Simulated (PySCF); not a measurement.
**Solver options tried on RhBr (triplet)**

The same problem is solved with other solver options, one edit a run.

Method: method and basis as typed in the scripts; program: PySCF 2.14.0.

5 further runs of the same task are left out: 2 for a known fault of the program, 3 that didn't finish.

### Step 1. The starting structure

RhBr (triplet): 2 atoms, charge 0, spin multiplicity 3.

Bond lengths: Rh1–Br2 2.175 Å.

### Step 2. The run that the others are compared with

The input, input.py:

```python
from pyscf import gto, scf

mol = gto.M(
    atom='Rh 0 0 0; Br 0 0 2.175',
    basis='sto-3g',
    charge=0,
    spin=2,
    symmetry=True,
    verbose=4,
)
mf = scf.UHF(mol)
mf = mf.newton()
mf.kernel()
mf.dip_moment()
print('orbital energies (hartree):', [e[max(0, n-3):n+3].round(4) for e, n in zip(mf.mo_energy, mol.nelec)])
```

Started as:

```
$ OMP_NUM_THREADS=1 python input.py
```

Its log is not repeated here.

It gives: E(SCF) = -7184.403039 Eh, 4 macro-iterations, ⟨S²⟩ = 2.849, μ = 2.53 D.

⟨S²⟩ = 2.85 against 2.00 for a pure state: the determinant is spin-contaminated. No relativity is included for the heavy element. The bond length is a typed value, not an optimised one. No search for the lowest state was made; open d or f shells can end in a higher solution. The triplet is typed in the script; nothing here shows that it is the ground state.

### Step 3. DIIS space 4

Variant 1 changes DIIS space: default → 4.

input.py, as its differences from that of step 2:

```diff
@@ -11,2 +11,3 @@
 mf = scf.UHF(mol)
+mf.diis_space = 4
 mf = mf.newton()
```

Started as:

```
$ OMP_NUM_THREADS=1 python input.py
```

The log of the run, cut to the lines that bear on the results:

```text
[lines on the frontier levels of each cycle are left out]
PySCF version 2.14.0

[INPUT] verbose = 4
[INPUT] num. atoms = 2
[INPUT] num. electrons = 80
[INPUT] charge = 0
[INPUT] spin (= nelec alpha-beta = 2S) = 2
[INPUT] symmetry True subgroup None
[INPUT] Mole.unit = angstrom
[INPUT] Symbol           X                Y                Z      unit          X                Y                Z       unit  Magmom
[INPUT]  1 Rh     0.000000000000   0.000000000000   0.000000000000 AA    0.000000000000   0.000000000000   0.000000000000 Bohr   0.0
[INPUT]  2 Br     0.000000000000   0.000000000000   2.175000000000 AA    0.000000000000   0.000000000000   4.110154320929 Bohr   0.0

nuclear repulsion = 383.197290666207
point group symmetry = Coov
symmetry origin: [0.         0.         1.79819252]
symmetry axis x: [1. 0. 0.]
symmetry axis y: [0. 1. 0.]
symmetry axis z: [0. 0. 1.]
num. orbitals of irrep A1 = 19
num. orbitals of irrep E1x = 10
num. orbitals of irrep E1y = 10
num. orbitals of irrep E2x = 3
num. orbitals of irrep E2y = 3
number of shells = 19
number of NR pGTOs = 135
number of NR cGTOs = 45
basis = sto-3g
ecp = {}
Freeze 0 electrons in irreps []
    80 free electrons in irreps A1 E1x E1y E2x E2y

******** <class 'pyscf.soscf.newton_ah.SecondOrderSymAdaptedUHF'> ********
method = SecondOrderSymAdaptedUHF
initial guess = minao
damping factor = 0
level_shift factor = 0
DIIS = <class 'pyscf.scf.diis.CDIIS'>
diis_start_cycle = 1
diis_space = 4
diis_damp = 0
SCF conv_tol = 1e-09
SCF conv_tol_grad = None
SCF max_cycles = 50
direct_scf = True
direct_scf_tol = 1e-13
number electrons alpha = 41  beta = 39
******** <class 'pyscf.scf.uhf_symm.SymAdaptedUHF'> Newton solver flags ********
SCF tol = 1e-09
conv_tol_grad = None
max. SCF cycles = 50
direct_scf = True
direct_scf_tol = 1e-13
max_cycle_inner = 12
max_stepsize = 0.05
ah_start_tol = 1e+09
ah_level_shift = 0
ah_conv_tol = 1e-12
ah_lindep = 1e-14
ah_start_cycle = 1
ah_max_cycle = 40
ah_grad_trust_region = 2.5
kf_interval = 4
kf_trust_region = 5
canonicalization = True
Set conv_tol_grad to 3.16228e-05

Initial guess E= -7184.25876664041  |g|= 0.228945
macro= 0  E= -7184.37792343503  delta_E= -0.119157  |g|= 0.360662  3 KF 17 JK
macro= 1  E= -7184.40288039745  delta_E= -0.024957  |g|= 0.132242  3 KF 12 JK
macro= 2  E= -7184.40303890981  delta_E= -0.000158512  |g|= 0.000206782  3 KF 11 JK
macro= 3  E= -7184.40303890983  delta_E= -2.00089e-11  |g|= 6.36436e-06  1 KF 2 JK
Canonicalize SCF orbitals
macro X = 4  E=-7184.40303890983  |g|= 6.36436e-06  total 11 KF 47 JK
converged SCF energy = -7184.40303890983  <S^2> = 2.8489791  2S+1 = 3.5207835
Dipole moment(X, Y, Z, Debye):  0.00000,  0.00000, -2.52847
orbital energies (hartree): [array([-0.2972, -0.2948, -0.2948,  0.1295,  0.2402,  0.2402]), array([-0.2151, -0.2151, -0.1922,  0.2084,  0.2084,  0.2263])]
```

Run time: 2 s. Hardware: 1 thread of Arm Neoverse N1, shared host.

Result: E(SCF) = -7184.403039 Eh (no change), 4 macro-iterations, ⟨S²⟩ = 2.849, μ = 2.53 D.

### Step 4. Level shift 5 hartree

Variant 2 changes level shift: none → 5 hartree.

input.py, as its differences from that of step 2:

```diff
@@ -11,2 +11,3 @@
 mf = scf.UHF(mol)
+mf.level_shift = 5.0
 mf = mf.newton()
```

Started as:

```
$ OMP_NUM_THREADS=1 python input.py
```

The log of the run:

```text
[... 36 set-up lines left out, the same as in an earlier log ...]
level_shift factor = 5.0
[... 2 set-up lines left out, the same as in an earlier log ...]
diis_space = 8
[... 40 set-up lines left out, the same as in an earlier log ...]
macro= 0  E= -7184.37792343503  delta_E= -0.119157  |g|= 0.360662  3 KF 17 JK
macro= 1  E= -7184.40288039745  delta_E= -0.024957  |g|= 0.132242  3 KF 12 JK
macro= 2  E= -7184.40303890981  delta_E= -0.000158512  |g|= 0.000206782  3 KF 11 JK
macro= 3  E= -7184.40303890983  delta_E= -2.00089e-11  |g|= 6.36436e-06  1 KF 2 JK
Canonicalize SCF orbitals
macro X = 4  E=-7184.40303890983  |g|= 6.36436e-06  total 11 KF 47 JK
converged SCF energy = -7184.40303890983  <S^2> = 2.8489791  2S+1 = 3.5207835
Dipole moment(X, Y, Z, Debye):  0.00000,  0.00000, -2.52847
orbital energies (hartree): [array([-0.2972, -0.2948, -0.2948,  0.1295,  0.2402,  0.2402]), array([-0.2151, -0.2151, -0.1922,  0.2084,  0.2084,  0.2263])]
```

Wall time 2 s (1 thread of Arm Neoverse N1, shared host).

This run: E(SCF) = -7184.403039 Eh (no change), 4 macro-iterations, ⟨S²⟩ = 2.849, μ = 2.53 D.

### Step 5. DIIS space 20

Variant 3 changes DIIS space: default → 20.

input.py, as its differences from that of step 2:

```diff
@@ -11,2 +11,3 @@
 mf = scf.UHF(mol)
+mf.diis_space = 20
 mf = mf.newton()
```

Started as:

```
$ OMP_NUM_THREADS=1 python input.py
```

The log of the run:

```text
[... 39 set-up lines left out, the same as in an earlier log ...]
diis_space = 20
[... 40 set-up lines left out, the same as in an earlier log ...]
macro= 0  E= -7184.37792343503  delta_E= -0.119157  |g|= 0.360662  3 KF 17 JK
macro= 1  E= -7184.40288039745  delta_E= -0.024957  |g|= 0.132242  3 KF 12 JK
macro= 2  E= -7184.40303890981  delta_E= -0.000158512  |g|= 0.000206782  3 KF 11 JK
macro= 3  E= -7184.40303890983  delta_E= -2.00089e-11  |g|= 6.36436e-06  1 KF 2 JK
Canonicalize SCF orbitals
macro X = 4  E=-7184.40303890983  |g|= 6.36436e-06  total 11 KF 47 JK
converged SCF energy = -7184.40303890983  <S^2> = 2.8489791  2S+1 = 3.5207835
Dipole moment(X, Y, Z, Debye):  0.00000,  0.00000, -2.52847
orbital energies (hartree): [array([-0.2972, -0.2948, -0.2948,  0.1295,  0.2402,  0.2402]), array([-0.2151, -0.2151, -0.1922,  0.2084,  0.2084,  0.2263])]
```

It took 1.9 s on 1 thread of Arm Neoverse N1, shared host.

Result: E(SCF) = -7184.403039 Eh (no change), 4 macro-iterations, ⟨S²⟩ = 2.849, μ = 2.53 D.

### Step 6. Comparison

| run | E(SCF) (hartree) | from base (eV) | cycles | gap, α spin (eV) | SCF dipole (D) |
| --- | --- | --- | --- | --- | --- |
| base | -7184.403039 | 0 | 4 macro | 11.55 | 2.53 |
| DIIS space 4 | -7184.403039 | 0.0000 | 4 macro | 11.55 | 2.53 |
| level shift 5 hartree | -7184.403039 | 0.0000 | 4 macro | 11.55 | 2.53 |
| DIIS space 20 | -7184.403039 | 0.0000 | 4 macro | 11.55 | 2.53 |

Wall time on 1 thread of Arm Neoverse N1, shared host, start-up included: base 1.9 s; DIIS space 4 2 s; level shift 5 hartree 2 s; DIIS space 20 1.9 s.

Distance from each run's final energy (log10 hartree) by cycle:

| run | cycle 1 | cycle 2 | cycle 3 | cycle 5 | cycle 8 | cycle 12 |
| --- | --- | --- | --- | --- | --- | --- |
| base | -1.6 | -3.8 | -10.7 | done | done | done |
| DIIS space 4 | -1.6 | -3.8 | -10.7 | done | done | done |
| level shift 5 hartree | -1.6 | -3.8 | -10.7 | done | done | done |
| DIIS space 20 | -1.6 | -3.8 | -10.7 | done | done | done |

No change of the SCF energy comes from DIIS space 4 or level shift 5 hartree or DIIS space 20. The cycles with DIIS space 4 or level shift 5 hartree or DIIS space 20 repeat those of the base digit for digit, so the setting never acted.
